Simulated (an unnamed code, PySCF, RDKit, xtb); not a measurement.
# CH8N3Nb: ranking a sample of isomers

A sample of isomers of CH8N3Nb is drawn. Aim: find which of them has the lowest free energy at 298.15 K, then its properties. The sample is small against all isomers, and the most stable one of this formula need not be in it. One structure proposed beforehand is put among the starts (marked given), to see whether the search confirms or beats it.

Plan: many cheap relaxations first (GFN2-xTB), then density-functional screening, relaxation at PBE0-D4/def2-SVP, vibrations (at GFN2-xTB) and a final energy. The numbers are computed, not measured.

1 further run of the same task is left out (set aside as unsound or not needed).

**1. Candidates**

Isomers were drawn by moving bonds and hydrogen atoms under normal valences; this is a sample, not all of them. O–O, O–halogen and N–halogen bonds and N–N–N chains are not drawn. That gives 1 candidate.

```csv
label,SMILES,spin
c613,[CH3][Nb](=[NH])([NH2])[NH2],singlet
```

Candidates are built by distance geometry, with a force field where one applies, in up to four conformers (letters a to d). 6 more come from a given structure, shaken or with two atoms exchanged.

**2. Search with GFN2-xTB**

All 8 starts are relaxed the same way. One of them, c734 (given structure with two atoms exchanged), in full:

File start.xyz:

```xyz
13
c734
C      1.165600     1.613600     0.822400
N     -0.647000    -0.845100     2.066000
N      1.643000    -1.624200    -0.248600
N     -1.348400     0.053900    -1.036200
Nb     0.171200    -0.215400     0.468200
H     -1.297200     1.132100    -1.479900
H     -1.260500    -0.654400    -1.849000
H     -2.355500     0.010400    -0.580300
H     -1.316900    -0.259500     2.606900
H      2.175500    -1.137600    -0.914000
H      1.012300    -2.346200    -0.758300
H      0.438100     2.353200     0.964000
H      1.640400     1.884400    -0.046400
```

Started as:

```sh
xtb start.xyz --gfn 2 --opt --uhf 2
```

What it wrote, shortened:

```text
* xtb version 6.7.1
[...]
          :  # basis functions                  34          :
[...]
          :  # electrons                        32          :
[...]
          :  Hamiltonian                  GFN2-xTB          :
[...]
          :  net charge                          0          :
          :  unpaired electrons                  2          :
[...]
   *** convergence criteria satisfied after 60 iterations ***
[...]
   *** GEOMETRY OPTIMIZATION CONVERGED AFTER 41 ITERATIONS ***
[...]
   *** convergence criteria satisfied after 3 iterations ***
[...]
         ::                     SUMMARY                     ::
         :::::::::::::::::::::::::::::::::::::::::::::::::::::
         :: total energy             -16.668703385441 Eh    ::
         :: gradient norm              0.000587640173 Eh/a0 ::
         :: HOMO-LUMO gap              1.537215951835 eV    ::
         ::.................................................::
         :: SCC energy               -16.851642670364 Eh    ::
         :: -> isotropic ES            0.047533785243 Eh    ::
         :: -> anisotropic ES          0.007825028115 Eh    ::
         :: -> anisotropic XC          0.004916713068 Eh    ::
         :: -> dispersion             -0.007113891933 Eh    ::
         :: repulsion energy           0.182939284923 Eh    ::
         :: add. restraining           0.000000000000 Eh    ::
         :: total charge               0.000000000013 e     ::
         :::::::::::::::::::::::::::::::::::::::::::::::::::::
[...]
        17        1.0000           -0.3038684              -8.2687 (HOMO)
        18                         -0.2473767              -6.7315 (LUMO)
[...]
          | TOTAL ENERGY              -16.668703385441 Eh   |
          | GRADIENT NORM               0.000587640173 Eh/α |
          | HOMO-LUMO GAP               1.537215951835 eV   |
           -------------------------------------------------
[...]
```

**3. What the search left**

8 of the 8 relaxations converged; the search merged 4 into others by its test of bonds and energy. 4 distinct structures remain:

```csv
label,start,SMILES after,spin,energy (kcal/mol),note
c591,altered,[CH3][N]1[NH2][NbH]1[NH2] ‡,singlet,0.0,
c810,altered,[CH3][Nb](=[NH])([NH2])[NH2],singlet,15.7,
c404,altered,[CH3][Nb](=[NH])([NH2])[NH2],singlet,16.2,
c734,altered,[CH2][Nb]([NH])[NH2].[NH3] ‡,triplet,81.0,fell apart
```

‡ marks the bonded skeleton alone, with all bonds drawn single: no Lewis structure was assigned that passes a check against the bond lengths.

GFN2-xTB has no spin polarisation, so it can't rank spin states and is rough for open shells.

**4. Single points on the low minima**

A choice of the minima (the low ones first, few conformers of a pattern, up to a cap) and the lowest that fell apart get a single point at r2SCAN-D4/def2-SVP on the tight-binding geometry, and one at HF/STO-3G for comparison. Some singlets are also tried as triplets at the same geometry (label ending in t). The first, c810:

File input.yaml:

```yaml
basis:
  gaussian: {orbitals: def2-SVP}
crystal:
  periodic: [false, false, false]
  atoms:
    - symbol: C
      position_ang: [-1.383009, 0.233475, -0.942624]
    - symbol: "N"
      position_ang: [-0.485091, -0.491122, 1.926234]
    - symbol: "N"
      position_ang: [1.320910, -1.487939, -0.331751]
    - symbol: "N"
      position_ang: [0.928696, 1.904447, 0.647312]
    - symbol: Nb
      position_ang: [0.382162, 0.030724, 0.475173]
    - symbol: H
      position_ang: [-2.098471, 0.989812, -0.606498]
    - symbol: H
      position_ang: [-1.006049, 0.536945, -1.927162]
    - symbol: H
      position_ang: [-1.924723, -0.709257, -1.063953]
    - symbol: H
      position_ang: [-0.971663, -0.795099, 2.769742]
    - symbol: H
      position_ang: [1.962448, -1.385114, -1.122235]
    - symbol: H
      position_ang: [1.363217, -2.464382, -0.042576]
    - symbol: H
      position_ang: [0.784612, 2.569957, 1.405473]
    - symbol: H
      position_ang: [1.527599, 2.367010, -0.041609]
magnetization: {spin_polarized: false, initial_magnetization: 0}
hamiltonian: {xc: r2scan, dispersion: d4}
scf: {lower_state_search: off}
output: {orbitals: {seedname: orbitals}}
```

Started as:

```sh
dft run input.yaml --threads 2 --pin off --max-ram 6090MiB --events-out events.jsonl --progress --plain --runs-dir runs
```

What it wrote, shortened:

```text
Warning: RAYON_NUM_THREADS=2 ignored (pool sized by the plan → 2); use --threads N
Functional definition: r2SCAN
  name "r2SCAN"
[...]
1415 factors; their error is unknown
[...]
mean field -7183.67634894 eV, -263.9952365528 hartree, gradient 1.9e-6 eV, S^2 0.000000; 0 other end points of the search recorded, 0 dependent functions left out
reference -7183.67637856 eV, -263.9952376414 hartree; 24, 24 occupied and 103, 103 virtual orbitals, 1415 factors
Total energy: -7183.75093023 eV, -263.9979773648 hartree
Checks for a lower state left out: stability, starts, cluster_reference, orbital_swaps, neighbouring_geometries, increment
```

Run time: 3 s. Hardware: 2 threads of Arm Neoverse V2, shared host; peak memory 0.16 GiB.

Relative energies in kcal/mol, each column from its lowest structure that stays in one piece:

```csv
label,SMILES,spin,GFN2-xTB,HF/STO-3G,r2SCAN-D4/def2-SVP
c810,[CH3][Nb](=[NH])([NH2])[NH2],singlet,15.7,0.0,0.0
c404,[CH3][Nb](=[NH])([NH2])[NH2],singlet,16.2,0.8,1.4
c734,[CH2][Nb]([NH])[NH2].[NH3] ‡,triplet,81.0,83.2,83.4
c591t,[CH3][N]1[NH2][NbH]1[NH2] ‡,triplet,–,–,90.9
c591,[CH3][N]1[NH2][NbH]1[NH2] ‡,singlet,0.0,75.7,103.0
c810t,[CH3][Nb](=[NH])([NH2])[NH2],triplet,–,–,105.7
```

‡ marks the bonded skeleton alone, with all bonds drawn single: no Lewis structure was assigned that passes a check against the bond lengths.

**5. Relaxing the best candidates**

3 candidates are relaxed at PBE0-D4/def2-SVP (chosen among the lowest in one piece, with other spins of them). The first, c810:

File input.yaml:

```yaml
crystal:
  periodic: [false, false, false]
  atoms:
    - {symbol: C, position_ang: [-1.383009, 0.233475, -0.942624]}
    - {symbol: "N", position_ang: [-0.485091, -0.491122, 1.926234]}
    - {symbol: "N", position_ang: [1.320910, -1.487939, -0.331751]}
    - {symbol: "N", position_ang: [0.928696, 1.904447, 0.647312]}
    - {symbol: Nb, position_ang: [0.382162, 0.030724, 0.475173]}
    - {symbol: H, position_ang: [-2.098471, 0.989812, -0.606498]}
    - {symbol: H, position_ang: [-1.006049, 0.536945, -1.927162]}
    - {symbol: H, position_ang: [-1.924723, -0.709257, -1.063953]}
    - {symbol: H, position_ang: [-0.971663, -0.795099, 2.769742]}
    - {symbol: H, position_ang: [1.962448, -1.385114, -1.122235]}
    - {symbol: H, position_ang: [1.363217, -2.464382, -0.042576]}
    - {symbol: H, position_ang: [0.784612, 2.569957, 1.405473]}
    - {symbol: H, position_ang: [1.527599, 2.367010, -0.041609]}
basis:
  gaussian: {orbitals: def2-SVP}
total_charge: 0
hamiltonian: {xc: {name: PBE0}, dispersion: d4}
scf: {lower_state_search: "off"}
relax: {f_tol: 0.006}
```

Started as:

```sh
dft run input.yaml --threads 2 --pin off --max-ram 6090MiB --events-out events.jsonl --progress --plain --runs-dir runs
```

What it wrote:

```text
Warning: RAYON_NUM_THREADS=2 ignored (pool sized by the plan → 2); use --threads N
The last accepted step is kept in runs//last_step.txt (removed where the run ends without a failure and the disk answers)
Functional definition: PBE0
  name "PBE0"
  parameter a = 0.25
  parameter kappa = 0.804
  parameter beta = 0.06672455060314922
  exchange = (1 - a)*pbe_x(kappa = kappa, mu = beta*pi^2/3) + a*exact_x
  correlation = pbe_c(beta = beta)
these checks for a lower state are left out or cut short: stability, starts, cluster_reference, orbital_swaps, neighbouring_geometries, increment
1437 factors; integrals over basis functions are off by at most 3.0e-4 eV
mean field evaluation 1: about -7157.3123 eV, gradient 1.0e2 eV
mean field evaluation 2: about -7055.3455 eV, gradient 2.3e2 eV
mean field evaluation 4: about -7178.0244 eV, gradient 2.0e1 eV
mean field evaluation 8: about -7178.8954 eV, gradient 7.4e-1 eV
mean field evaluation 16: about -7178.9534 eV, gradient 6.7e-4 eV
mean field -7178.95343465 eV, -263.8216726541 hartree, gradient 1.0e-6 eV, S^2 0.000000; 0 other end points of the search recorded, 0 dependent functions left out
the calculation of the forces begins
reference -7178.95349718 eV, -263.8216749520 hartree; 24, 24 occupied and 103, 103 virtual orbitals, 1437 factors
relax step   1: F+E_penalty+E_count = -7179.19777629 eV  Δ(F+E_penalty+E_count) = +0.000e0 eV  max|allowed force component| = 3.151e0 eV/Å  Δτ_max = 0.0000 Å  (19 SCF iters, accepted)
these checks for a lower state are left out or cut short: stability, starts, cluster_reference, orbital_swaps, neighbouring_geometries, increment
1437 factors; integrals over basis functions are off by at most 3.1e-4 eV
mean field -7179.07999651 eV, -263.8263237167 hartree, gradient 1.8e-6 eV, S^2 0.000000; 0 other end points of the search recorded, 0 dependent functions left out
the calculation of the forces begins
reference -7179.08006032 eV, -263.8263260613 hartree; 24, 24 occupied and 103, 103 virtual orbitals, 1437 factors
relax step   2: F+E_penalty+E_count = -7179.32409395 eV  Δ(F+E_penalty+E_count) = -1.263e-1 eV  max|allowed force component| = 1.495e0 eV/Å  Δτ_max = 0.1929 Å  (27 SCF iters, accepted)
these checks for a lower state are left out or cut short: stability, starts, cluster_reference, orbital_swaps, neighbouring_geometries, increment
1437 factors; integrals over basis functions are off by at most 3.1e-4 eV
mean field evaluation 32: about -7179.1106 eV, gradient 2.3e-1 eV
mean field -7179.16441954 eV, -263.8294262056 hartree, gradient 1.4e-6 eV, S^2 0.000000; 0 other end points of the search recorded, 0 dependent functions left out
the calculation of the forces begins
reference -7179.16448309 eV, -263.8294285409 hartree; 24, 24 occupied and 103, 103 virtual orbitals, 1437 factors
relax step   3: F+E_penalty+E_count = -7179.40831386 eV  Δ(F+E_penalty+E_count) = -8.422e-2 eV  max|allowed force component| = 6.440e-1 eV/Å  Δτ_max = 0.1836 Å  (22 SCF iters, accepted)
[... 5 lines left out ...]
relax step   4: F+E_penalty+E_count = -7179.42885439 eV  Δ(F+E_penalty+E_count) = -2.054e-2 eV  max|allowed force component| = 2.476e-1 eV/Å  Δτ_max = 0.0325 Å  (23 SCF iters, accepted)
[... 5 lines left out ...]
relax step   5: F+E_penalty+E_count = -7179.42935752 eV  Δ(F+E_penalty+E_count) = -5.031e-4 eV  max|allowed force component| = 2.447e-1 eV/Å  Δτ_max = 0.0978 Å  (23 SCF iters, accepted)
[... 5 lines left out ...]
relax step   6: F+E_penalty+E_count = -7179.43605879 eV  Δ(F+E_penalty+E_count) = -6.701e-3 eV  max|allowed force component| = 1.014e-1 eV/Å  Δτ_max = 0.0649 Å  (22 SCF iters, accepted)
[... 6 lines left out ...]
relax step   7: F+E_penalty+E_count = -7179.43617285 eV  Δ(F+E_penalty+E_count) = -1.141e-4 eV  max|allowed force component| = 4.533e-2 eV/Å  Δτ_max = 0.0362 Å  (22 SCF iters, accepted)
[... 5 lines left out ...]
relax step   8: F+E_penalty+E_count = -7179.43697304 eV  Δ(F+E_penalty+E_count) = -8.002e-4 eV  max|allowed force component| = 9.898e-3 eV/Å  Δτ_max = 0.0226 Å  (23 SCF iters, accepted)
these checks for a lower state are left out or cut short: stability, starts, cluster_reference, orbital_swaps, neighbouring_geometries, increment
1437 factors; integrals over basis functions are off by at most 3.1e-4 eV
mean field -7179.19345392 eV, -263.8304931996 hartree, gradient 1.5e-6 eV, S^2 0.000000; 0 other end points of the search recorded, 0 dependent functions left out
the calculation of the forces begins
reference -7179.19351768 eV, -263.8304955428 hartree; 24, 24 occupied and 103, 103 virtual orbitals, 1437 factors
relax step   9: F+E_penalty+E_count = -7179.43701437 eV  Δ(F+E_penalty+E_count) = -4.134e-5 eV  max|allowed force component| = 4.769e-3 eV/Å  Δτ_max = 0.0062 Å  (16 SCF iters, accepted)
Total energy: -7179.43707814 eV, -263.8394462243 hartree
Atom 0 at    -1.479507     0.235498    -0.989251 Å, force     0.002911     0.001277    -0.003294 eV/Å
Atom 1 at    -0.511137    -0.484930     1.908533 Å, force     0.004769    -0.000036     0.001029 eV/Å
Atom 2 at     1.370034    -1.404644    -0.290249 Å, force    -0.002284     0.002332     0.001165 eV/Å
Atom 3 at     0.998844     1.821452     0.635806 Å, force    -0.001263    -0.002836    -0.000693 eV/Å
Atom 4 at     0.188214     0.029859     0.395503 Å, force     0.002054     0.001107    -0.003660 eV/Å
Atom 5 at    -2.209029     0.982437    -0.634462 Å, force    -0.001991     0.000712     0.001105 eV/Å
Atom 6 at    -1.118056     0.562195    -1.982687 Å, force     0.000721    -0.000666     0.002601 eV/Å
Atom 7 at    -2.013262    -0.720106    -1.123123 Å, force    -0.001695    -0.001578     0.000446 eV/Å
Atom 8 at    -0.959745    -0.783411     2.767524 Å, force    -0.002478     0.000170    -0.000820 eV/Å
Atom 9 at     1.996269    -1.284758    -1.085092 Å, force    -0.000892    -0.000400     0.001810 eV/Å
Atom 10 at     1.545857    -2.313404     0.128974 Å, force     0.000616     0.000222    -0.000888 eV/Å
Atom 11 at     1.005037     2.388841     1.478734 Å, force     0.000529     0.000475    -0.000724 eV/Å
Atom 12 at     1.587118     2.270429    -0.064684 Å, force    -0.000999    -0.000779     0.001923 eV/Å
Dipole moment:     0.448943     0.072862    -0.074230 e Å
Checks for a lower state left out: stability, starts, cluster_reference, orbital_swaps, neighbouring_geometries, increment
```

Wall time 27 s (2 threads of Arm Neoverse V2, shared host); peak memory 0.29 GiB.

Energy change by step (eV): 0.0000, -0.1263, -0.2105, -0.2311, -0.2316, -0.2383, -0.2384, -0.2392, -0.2392.

After the run. Bond lengths: C1–Nb5 2.177 Å, N2–Nb5 1.745 Å, N3–Nb5 1.981 Å, N4–Nb5 1.981 Å, C1–H6 1.103 Å, C1–H7 1.106 Å, C1–H8 1.103 Å, N2–H9 1.014 Å, N3–H10 1.019 Å, N3–H11 1.016 Å, N4–H12 1.016 Å, N4–H13 1.019 Å. Some angles: C1–Nb5–N2 105.8°, C1–Nb5–N3 107.8°, C1–Nb5–N4 107.8°, N2–Nb5–N3 109.0°, N2–Nb5–N4 109.0°, N3–Nb5–N4 116.9°, Nb5–C1–H6 111.5°, Nb5–C1–H7 110.4°, Nb5–C1–H8 111.5°, Nb5–N2–H9 177.4°.

**6. Ranking at PBE0-D4/def2-SVP**

```csv
label,spin,r2SCAN-D4/def2-SVP (kcal/mol),"PBE0-D4/def2-SVP, relaxed (kcal/mol)",time,note
c810,singlet,0.0,0.0,27 s,
c404,singlet,1.4,0.0,42 s,same minimum as c810
c591t,triplet,90.9,75.2,5.5 min,
```

c810: Bond lengths: C1–Nb5 2.177 Å, N2–Nb5 1.745 Å, N3–Nb5 1.981 Å, N4–Nb5 1.981 Å, C1–H6 1.103 Å, C1–H7 1.106 Å, C1–H8 1.103 Å, N2–H9 1.014 Å, N3–H10 1.019 Å, N3–H11 1.016 Å, N4–H12 1.016 Å, N4–H13 1.019 Å. Some angles: C1–Nb5–N2 105.8°, C1–Nb5–N3 107.8°, C1–Nb5–N4 107.8°, N2–Nb5–N3 109.0°, N2–Nb5–N4 109.0°, N3–Nb5–N4 116.9°, Nb5–C1–H6 111.5°, Nb5–C1–H7 110.4°, Nb5–C1–H8 111.5°, Nb5–N2–H9 177.4°.

c404: Bond lengths: C1–Nb5 2.177 Å, N2–Nb5 1.744 Å, N3–Nb5 1.981 Å, N4–Nb5 1.981 Å, C1–H6 1.103 Å, C1–H7 1.107 Å, C1–H8 1.103 Å, N2–H9 1.014 Å, N3–H10 1.019 Å, N3–H11 1.016 Å, N4–H12 1.016 Å, N4–H13 1.019 Å. Some angles: C1–Nb5–N2 105.8°, C1–Nb5–N3 107.8°, C1–Nb5–N4 107.8°, N2–Nb5–N3 109.0°, N2–Nb5–N4 109.0°, N3–Nb5–N4 116.9°, Nb5–C1–H6 111.5°, Nb5–C1–H7 110.4°, Nb5–C1–H8 111.5°, Nb5–N2–H9 177.1°.

c591t: Bond lengths: C1–N2 1.429 Å, N2–N4 1.396 Å, N2–Nb5 1.962 Å, N3–Nb5 1.985 Å, N4–Nb5 2.329 Å, C1–H6 1.108 Å, C1–H7 1.108 Å, C1–H8 1.099 Å, Nb5–H9 1.793 Å, N3–H10 1.017 Å, N3–H11 1.022 Å, N4–H12 1.022 Å, N4–H13 1.024 Å. Some angles: C1–N2–N4 119.1°, C1–N2–Nb5 154.4°, N4–N2–Nb5 86.1°, N2–N4–Nb5 57.2°, N2–Nb5–N3 135.7°, N2–Nb5–N4 36.7°, N3–Nb5–N4 157.8°, N2–C1–H6 112.3°, N2–C1–H7 112.0°, N2–C1–H8 108.7°.

**7. Are they minima? Harmonic frequencies**

The lowest few go on as finalists. In this search the thermal terms come from GFN2-xTB at its own nearest minimum. The first, c810:

File start.xyz:

```xyz
13
c810
C     -1.479507     0.235498    -0.989251
N     -0.511137    -0.484930     1.908533
N      1.370034    -1.404644    -0.290249
N      0.998844     1.821452     0.635806
Nb     0.188214     0.029859     0.395503
H     -2.209029     0.982437    -0.634462
H     -1.118056     0.562195    -1.982687
H     -2.013262    -0.720106    -1.123123
H     -0.959745    -0.783411     2.767524
H      1.996269    -1.284758    -1.085092
H      1.545857    -2.313404     0.128974
H      1.005037     2.388841     1.478734
H      1.587118     2.270429    -0.064684
```

Started as:

```sh
xtb start.xyz --gfn 2 --ohess tight
```

What it wrote, shortened:

```text
[...]
         ::                     SUMMARY                     ::
         :::::::::::::::::::::::::::::::::::::::::::::::::::::
         :: total energy             -16.772791620826 Eh    ::
         :: gradient norm              0.000357605412 Eh/a0 ::
         :: HOMO-LUMO gap              3.185158226176 eV    ::
         ::.................................................::
         :: SCC energy               -16.956557422251 Eh    ::
         :: -> isotropic ES            0.048860368396 Eh    ::
         :: -> anisotropic ES          0.007604374421 Eh    ::
         :: -> anisotropic XC          0.000956067029 Eh    ::
         :: -> dispersion             -0.007491021434 Eh    ::
         :: repulsion energy           0.183765801425 Eh    ::
         :: add. restraining           0.000000000000 Eh    ::
         :: total charge               0.000000000000 e     ::
         :::::::::::::::::::::::::::::::::::::::::::::::::::::
[...]
          | TOTAL ENERGY              -16.772791620842 Eh   |
          | TOTAL ENTHALPY            -16.668509055600 Eh   |
          | TOTAL FREE ENERGY         -16.713667263888 Eh   |
          | GRADIENT NORM               0.000357567135 Eh/α |
[...]
```

**8. Thermal terms of the finalists**

As xtb prints them, at 298.15 K, with its own treatment of low modes:

```csv
label,SMILES,spin,lowest mode (cm⁻¹),zero-point (kcal/mol),G − E (kcal/mol)
c810,[CH3][Nb](=[NH])([NH2])[NH2],singlet,91,58.6,37.1
c591t,[CH3][N]1[NH2][NbH]1[NH2] ‡,triplet,39,59.8,38.6
```

‡ marks the bonded skeleton alone, with all bonds drawn single: no Lewis structure was assigned that passes a check against the bond lengths.

**9. Last filter: a higher level**

Single points at CCSD(T)/def2-SVP + MP2/def2-TZVPP - MP2/def2-SVP on the refined geometries decide the order.

c810, CCSD(T)/def2-SVP:

File input.yaml:

```yaml
crystal:
  periodic: [false, false, false]
  atoms:
    - {symbol: C, position_ang: [-1.479507, 0.235498, -0.989251]}
    - {symbol: "N", position_ang: [-0.511137, -0.484930, 1.908533]}
    - {symbol: N, position_ang: [1.370034, -1.404644, -0.290249]}
    - {symbol: "N", position_ang: [0.998844, 1.821452, 0.635806]}
    - {symbol: Nb, position_ang: [0.188214, 0.029859, 0.395503]}
    - {symbol: H, position_ang: [-2.209029, 0.982437, -0.634462]}
    - {symbol: H, position_ang: [-1.118056, 0.562195, -1.982687]}
    - {symbol: H, position_ang: [-2.013262, -0.720106, -1.123123]}
    - {symbol: H, position_ang: [-0.959745, -0.783411, 2.767524]}
    - {symbol: H, position_ang: [1.996269, -1.284758, -1.085092]}
    - {symbol: H, position_ang: [1.545857, -2.313404, 0.128974]}
    - {symbol: H, position_ang: [1.005037, 2.388841, 1.478734]}
    - {symbol: H, position_ang: [1.587118, 2.270429, -0.064684]}
basis:
  gaussian: {orbitals: def2-SVP}
correlation: {method: ccsd_t, frozen_orbitals: {H: 0, Nb: 0, C: 1, "N": 1}}
```

Started as:

```sh
dft run input.yaml --threads 2 --pin off --max-ram 6090MiB --events-out events.jsonl --progress --plain --runs-dir runs
```

What it wrote, shortened:

```text
Warning: RAYON_NUM_THREADS=2 ignored (pool sized by the plan → 2); use --threads N
Functional definition: HF
  name "HF"
[...]
1321 factors; integrals over basis functions are off by at most 1.0e-3 eV
[...]
mean field -7133.09463115 eV, -262.1363927094 hartree, gradient 1.5e-6 eV, S^2 0.000000; 0 other end points of the search recorded, 0 dependent functions left out
4 core orbitals not correlated: weight in the atoms' cores, before any rotation towards them, 1.000 or more for the frozen orbitals, at most 0.000 for the correlated occupied ones
reference -7133.09463115 eV, -262.1363927094 hartree; 20, 20 occupied and 103, 103 virtual orbitals, 1321 factors
second order -27.65027200 eV of doubles, -0.00000000 eV of singles
cycle   1  -26.68316460 eV  change    9.7e-1 eV  update   2.2e-1
[...]
cycle  11  -27.99038603 eV  change    4.5e-5 eV  update   1.4e-5
perturbative correction -1.22956995 eV, -0.0451858621 hartree
Total energy: -7162.31458712 eV, -263.2102062856 hartree
```

It took 40 s on 2 threads of Arm Neoverse V2, shared host; peak memory 0.99 GiB.

(Continued in part 2 of 2.)
